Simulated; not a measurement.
# CsSi2N3: one candidate of a structure search, part 3 of 3

Where does this trial cell of CsSi2N3 go when cell and atoms are let free?

DFT PBE, scalar-relativistic, plane waves, PAW. The steps go on from the part before.

## Step 6: Changed: mp_grid.grid [7, 7, 3], mp_grid.shift [0.5, 0.5, 0.5], occupations.method fermi_dirac, occupations.width 0.05

Input file input.yaml:

```yaml
crystal:
  lattice:
    - [3.9411523863, 0.0, 0.0]
    - [0.0, 3.9411523863, 0.0]
    - [0.0, 0.0, 9.412011138]
  atoms:
    - { symbol: Cs, position: [0.0, 0.0, 0.5], spin: 0.15 }
    - { symbol: Si, position: [0.5, 0.5, 0.0] }
    - { symbol: Si, position: [0.0, 0.0, 0.0] }
    - { symbol: "N", position: [0.0, 0.0, 0.172947597] }
    - { symbol: "N", position: [0.0, 0.0, 0.827052403] }
    - { symbol: "N", position: [0.5, 0.5, 0.5], spin: 2.33 }
basis:
  ecutwfc: 420
kpoints:
  mp_grid: { grid: [7, 7, 3], shift: [0.5, 0.5, 0.5] }
hamiltonian:
  xc: pbe
scf:
  occupations: { method: fermi_dirac, width: 0.05 }
output:
  forces: true
  eigenvalues: true
  stress: true
magnetization:
  spin_polarized: true
```

The run is started by

```sh
dft run input.yaml --threads 1 --pin off --max-ram 2560MiB --backend cpu --events-out ev --progress --plain --runs-dir out
```

Log:

```text
Warning: RAYON_NUM_THREADS=1 ignored (pool sized by the plan → 1); use --threads N
Engine: dft, aarch64-unknown-linux-gnu
Pseudopotentials: kind: paw
Pseudopotential: Cs, paw, valence charge 9, recommended cutoff 420 eV (normal), Cs.paw
Pseudopotential: Si, paw, valence charge 4, recommended cutoff 420 eV (normal), Si.paw
Pseudopotential: N, paw, valence charge 5, recommended cutoff 420 eV (normal), N.paw
Functional definition: PBE
  parameter kappa = 0.804
  parameter beta = 0.06672455060314922
  exchange = pbe_x(kappa = kappa, mu = beta*pi^2/3)
  correlation = pbe_c(beta = beta)
Crystal: 6 atoms, lattice volume = 146.194 Å³
Basis set: ecut = 420 eV, 2903 PW (Γ), exchange–correlation on 54×54×128 points (8 copies of the dense FFT grid, shifted against one another)
Bands: 24, of which v1, the nominal top of the filled ones, is band 16 counted from 1 (15 counted from 0)
Symmetry: 16 space group operations
Space group: P4/mmm (ITA 123), of the structure as read, at distance tolerance 5.3e-5 Å
Magnetic group: BNS 123.339 (UNI 999), of the structure as read, at distance tolerance 5.3e-5 Å
k-points: 20 of 147
Non-local potential: Cs, projectors of the file, l = 0: 3, l = 1: 2, l = 2: 2, l = 3: 2
Non-local potential: Si, projectors of the file, l = 0: 2, l = 1: 2, l = 2: 2
Non-local potential: N, projectors of the file, l = 0: 2, l = 1: 2, l = 2: 1
PAW form: soft (Blöchl's): semilocal exchange-correlation on the pseudo side does not see the compensation charge
PAW one-centre angular grid: Cs, 194 points (default); XC on 64 Gauss nodes
PAW one-centre angular grid: Si, 110 points (default); XC on 64 Gauss nodes
PAW one-centre angular grid: N, 110 points (default); XC on 64 Gauss nodes
Initial density: superposition of atomic densities (chi_scale 0.1, normalization cell, long waves kept (reshape's long-wave potential 0.40 eV rms))
Starting moments: Σ|m| = 2.48 μB on 2 of 6 sites
Initial wavefunctions: pseudopotential atomic-orbital guess
Functional: x = pbe(κ = 0.804, μ = 0.2195149727645171), c = pbe(β = 0.06672455060314922)
SCF iter   1: F=—  HF=-8088.512075 eV  |F-HF|=—  |Δ(HF+E_count)|=         —  Δρ=4.40e-2 (↑2.25e-2 ↓4.40e-2)  dr2=2.90e1  dr2_m=4.96e-1  M=1.291 μB ∫|m|=1.409 μB  β_m=0.30  ethr=3.10e-3  ⟨swp⟩=8.0  Hψ=5582  notcnv=0
preconditioner: auto → Kerker (q_TF=auto, 2.118 Å⁻¹)  [metal: Δε(μ)=0.005 eV  Ē_g=9.693 eV  σ=0.050 eV  W_gap=0.02  n_scr=26 (ndim 8)  ℏωp=16.8 eV  f_vac=0.000  D(μ)=9.83/eV (n_scr^D=94)]
spin=Collinear: Kerker preconditioning applied to the charge; magnetization (m = ρ↑ − ρ↓) channel mixes plain (no charge-response kernel on spin).
SCF iter   2: F=—  HF=-8086.892216 eV  |F-HF|=—  |Δ(HF+E_count)|=    1.62e0  Δρ=2.07e-2 (↑1.82e-2 ↓2.07e-2)  dr2=9.90e0  dr2_m=5.17e-2  M=1.975 μB ∫|m|=1.990 μB  β_m=0.30  ethr=3.10e-3  ⟨swp⟩=2.9  Hψ=1982  notcnv=0  defer=73
spin-set hold released at iteration 2 (site moments show no strong build): the magnetisation degrees of freedom join the quasi-Newton model from the next iteration; the mixer history was kept
SCF iter   3: F=—  HF=-8085.858694 eV  |F-HF|=—  |Δ(HF+E_count)|=    1.03e0  Δρ=1.83e-2 (↑1.42e-2 ↓1.83e-2)  dr2=6.78e0  dr2_m=4.28e-2  M=1.840 μB ∫|m|=1.863 μB  β_m=0.30  ethr=3.10e-3  ⟨swp⟩=3.2  Hψ=2018  notcnv=0  defer=73
SCF iter   4: F=—  HF=-8085.355855 eV  |F-HF|=—  |Δ(HF+E_count)|=   5.03e-1  Δρ=9.32e-3 (↑8.15e-3 ↓9.32e-3)  dr2=1.94e0  dr2_m=2.23e-2  M=2.164 μB ∫|m|=2.176 μB  β_m=0.44  ethr=3.10e-3  ⟨swp⟩=2.3  Hψ=1444  notcnv=0  defer=60
SCF iter   5: F=—  HF=-8085.023742 eV  |F-HF|=—  |Δ(HF+E_count)|=   3.32e-1  Δρ=1.17e-2 (↑6.00e-3 ↓1.17e-2)  dr2=2.68e-1  dr2_m=7.78e-2  M=2.497 μB ∫|m|=2.510 μB  β_m=0.57  ethr=3.10e-3  ⟨swp⟩=2.7  Hψ=1666  notcnv=0  defer=67
SCF iter   6: F=—  HF=-8085.054157 eV  |F-HF|=—  |Δ(HF+E_count)|=   3.04e-2  Δρ=5.66e-3 (↑4.03e-3 ↓5.66e-3)  dr2=3.08e-1  dr2_m=3.36e-3  M=2.409 μB ∫|m|=2.429 μB  β_m=0.63  ethr=8.37e-4  ⟨swp⟩=3.8  Hψ=2174  notcnv=0  defer=46
SCF iter   7: F=—  HF=-8085.024753 eV  |F-HF|=—  |Δ(HF+E_count)|=   2.94e-2  Δρ=1.88e-3 (↑1.15e-3 ↓1.88e-3)  dr2=1.85e-2  dr2_m=5.85e-4  M=2.480 μB ∫|m|=2.495 μB  β_m=0.82  ethr=8.37e-4  ⟨swp⟩=2.0  Hψ=1201  notcnv=0  defer=47
SCF iter   8: F=—  HF=-8085.028156 eV  |F-HF|=—  |Δ(HF+E_count)|=   3.40e-3  Δρ=7.04e-4 (↑3.23e-4 ↓7.04e-4)  dr2=3.21e-3  dr2_m=1.74e-4  M=2.488 μB ∫|m|=2.498 μB  β_m=0.91  ethr=5.78e-5  ⟨swp⟩=2.0  Hψ=1247  notcnv=0  defer=49
SCF iter   9: F=—  HF=-8085.029564 eV  |F-HF|=—  |Δ(HF+E_count)|=   1.41e-3  Δρ=2.28e-4 (↑2.05e-4 ↓2.28e-4)  dr2=4.94e-4  dr2_m=5.52e-6  M=2.497 μB ∫|m|=2.502 μB  β_m=0.95  ethr=1.00e-5  ⟨swp⟩=2.5  Hψ=1462  notcnv=0  defer=49
SCF iter  10: F=—  HF=-8085.029629 eV  |F-HF|=—  |Δ(HF+E_count)|=   6.46e-5  Δρ=9.36e-5 (↑4.40e-5 ↓9.36e-5)  dr2=6.75e-5  dr2_m=1.62e-6  M=2.497 μB ∫|m|=2.502 μB  β_m=0.98  ethr=1.54e-6  ⟨swp⟩=2.0  Hψ=1134  notcnv=0  defer=49
SCF iter  11: F=—  HF=-8085.029132 eV  |F-HF|=—  |Δ(HF+E_count)|=   4.97e-4  Δρ=5.28e-5 (↑2.83e-5 ↓5.28e-5)  dr2=1.30e-5  dr2_m=7.15e-7  M=2.500 μB ∫|m|=2.504 μB  β_m=0.99  ethr=2.11e-7  ⟨swp⟩=2.2  Hψ=1399  notcnv=0  defer=49
SCF iter  12: F=—  HF=-8085.029132 eV  |F-HF|=—  |Δ(HF+E_count)|=   6.07e-7  Δρ=3.95e-6 (↑3.95e-6 ↓3.59e-6)  dr2=7.74e-8  dr2_m=5.81e-9  M=2.500 μB ∫|m|=2.504 μB  β_m=0.99  ethr=4.06e-8  ⟨swp⟩=2.2  Hψ=1223  notcnv=0  defer=49
iter 13 met the thresholds in force, and the SCF goes on: an eigenvalue changes by 0.58 meV, over its tolerance of 0.50 meV (output.eigenvalues, Limitations)
SCF iter  13: F=-8085.029132 eV  HF=-8085.029132 eV  |F-HF|=7.62e-9  |Δ(HF+E_count)|=   8.92e-8  Δρ=1.99e-6 (↑1.99e-6 ↓1.61e-6)  dr2=2.68e-8  dr2_m=2.55e-10  M=2.500 μB ∫|m|=2.504 μB  β_m=0.99  ethr=2.42e-10  ⟨swp⟩=10.7  Hψ=5826  notcnv=0
SCF iter  14: F=-8085.029132 eV  HF=-8085.029132 eV  |F-HF|=3.20e-10  |Δ(HF+E_count)|=   9.80e-9  Δρ=4.44e-7 (↑3.33e-7 ↓4.44e-7)  dr2=2.01e-9  dr2_m=4.01e-11  M=2.500 μB ∫|m|=2.504 μB  ethr=8.38e-11  ⟨swp⟩=2.2  Hψ=2799  notcnv=0
SCF 1 converged in 14 iterations: F = -8085.029132 eV  dr2 = 2.01e-9
SCF converged after 14 iterations
an eigenvalue changed by more than its tolerance at an iteration that met the thresholds in force, so the SCF went on 1 time: the last check found none over its tolerance
Magnetization: 2.4997 μB (17.2498 up, 14.7502 down)
Absolute magnetization: 2.5027 μB (∫|ρ↑−ρ↓|, with the PAW one-centre terms)
Spin contamination: 0.0351 ħ² per cell (⟨S²⟩ above its minimum at these occupations)
Per-site moments (μB) at R_I (Å): [(0.13057545636743595, 1.149561425942438), (0.0001653999582000107, 1.149561425942438), (0.00021278557763648053, 0.6714611925674134), (0.003716829714428642, 0.6714611925674134), (0.003716829714428607, 0.6714611925674134), (2.1293168043674253, 1.149561425942438)]
Free energy (F): -8085.029132 eV
Harris-Foulkes:  -8085.029132 eV  (|F-HF|=3.20e-10)
Internal energy: -8085.011832 eV  (E = F + TS)
E sigma→0 (E₀):  -8085.020482 eV
Entropy (-TS):   -0.017301 eV (-2.883 meV/atom)
Fermi energy:    2.777668 eV
--- Per-component energies (eV) ---
  E_band       = -122.958961
  E_kinetic    = 592.554168
  E_local      = -1225.163656  (includes V_loc(G=0)·N_el)
  E_nonlocal   = 224.213576
  E_hartree    = 401.731740
  E_xc         = -457.757732
  E_vxc        = -438.754555  (∫ρ·V_xc dr)
  E_paw        = -6470.442145  (= ΣΔE_a)
  E_vpaw       = -79.272694  (= ΣTr[D̂ρ^β])
  E_aug_tail   = 0.000270  (compensation charges beyond the density's cutoff)
  E_ewald      = -1150.148053
  E_smearing   = -0.017301  (= −TS)
  E_closure    = -0.000000  (closes the sum)
  Σ components = -8085.029132   (vs F -8085.029132, Δ=0.00e0)
--- Forces (eV/Å), atoms counted from 1 ---
  atom   1  Cs    -0.00000000     0.00000000     0.00000000
  atom   2  Si    -0.00000000     0.00000000     0.00000000
  atom   3  Si     0.00000000    -0.00000000     0.00000000
  atom   4  N      0.00000000     0.00000000     0.02033181
  atom   5  N      0.00000000     0.00000000    -0.02033181
  atom   6  N      0.00000000     0.00000000     0.00000000
  max |Σ_I F_I| component: 1.16e-29 eV/Å
--- Stress (GPa, compression-positive) ---
        0.081173       0.000000       0.000000
        0.000000       0.081173       0.000000
        0.000000       0.000000       0.052260
  P = ⅓ Tr σ = 0.0715 GPa (0.715 kbar)
--- Band table (eV; the first three rows and the last of 40) ---
  k-point 0 ↑: bands = ["-17.6755", "-11.5490", "-11.1148", "-10.4023", "-4.8727", "-4.4867", "-4.4413", "-4.2810", "-0.8579", "0.0352", "0.2807", "0.5485", "0.8359", "0.9854", "1.2932", "1.9556", "2.1216", "3.6119", "4.4414", "4.6826", "6.8899", "7.0881", "7.4586", "8.5409"]
  k-point 1 ↑: bands = ["-17.6755", "-11.5556", "-11.1150", "-10.3889", "-5.0029", "-4.4866", "-4.3293", "-4.2810", "-0.6358", "0.0320", "0.2918", "0.4807", "0.6137", "0.9844", "1.2925", "1.9557", "2.1333", "3.5905", "4.4589", "4.6709", "7.0076", "7.1101", "7.4280", "9.0476"]
  k-point 2 ↑: bands = ["-17.6035", "-11.4744", "-11.2970", "-10.3753", "-4.8456", "-4.5251", "-4.3891", "-4.0325", "-1.4295", "0.0736", "0.1684", "0.3897", "0.8241", "1.0714", "1.1688", "1.4395", "2.1432", "3.4982", "4.2269", "4.4513", "7.0676", "8.0457", "8.2323", "8.6929"]
  k-point 19 ↓: bands = ["-17.2195", "-11.1953", "-10.2420", "-7.9942", "-5.2350", "-5.2350", "-4.1157", "-3.5234", "-1.7162", "-1.7162", "-1.1282", "0.6700", "1.4936", "1.4936", "3.7448", "3.8837", "4.0434", "4.0434", "4.5027", "4.5027", "5.7070", "8.6496", "8.6496", "11.4518"]
```

It took 17 s on 1 thread of Arm Neoverse V1, shared host; peak memory 0.45 GiB.

```tsv
run	ending	energy change	pressure (GPa)	gap (eV)	abs. moment (μB)	force (eV/Å)	cycles	time
step 5	converged	0	0.0	0.00	2.50	0.01	-	2.8 min
variant	converged	-1.0 meV/atom (σ→0)	0.1	0.00	2.50	0.02	14	17 s
```

Changing the k-point mesh and smearing moves the energy by -1.0 meV/atom (σ→0 values). More than one kind of setting changed, and this run alone doesn't tell their shares apart.

## Step 7: What came out

This closing draws on all 3 parts. Changes of volume or cell count from the first structure of part 1.

| quantity | value |
| --- | --- |
| symmetry at the end (tolerance 0.05 Å) | space group P4/mmm (No. 123) |
| conventional cell | a = 3.941 Å, b = 3.941 Å, c = 9.412 Å, α = 90.00°, β = 90.00°, γ = 90.00° |
| volume | 24.37 Å³/atom |
| energy over the elements (uncorrected; H, N, O, F and Cl as molecules) | +1.57 eV/atom |
| gap on the mesh | none (metal) |
| total moment | 2.49 μB/cell |

The space group P4/mmm (No. 123) is kept, and the volume per atom grows by 16.4 % from the first guess. The formation energy is positive, so the separate elements lie lower. No finished test with a distortion of lower symmetry is shown, so the end may be a saddle point. Where forces pass 15 eV/Å atoms stand far too close, the PAW spheres overlap strongly and those numbers are rough. Other magnetic orders were not searched.
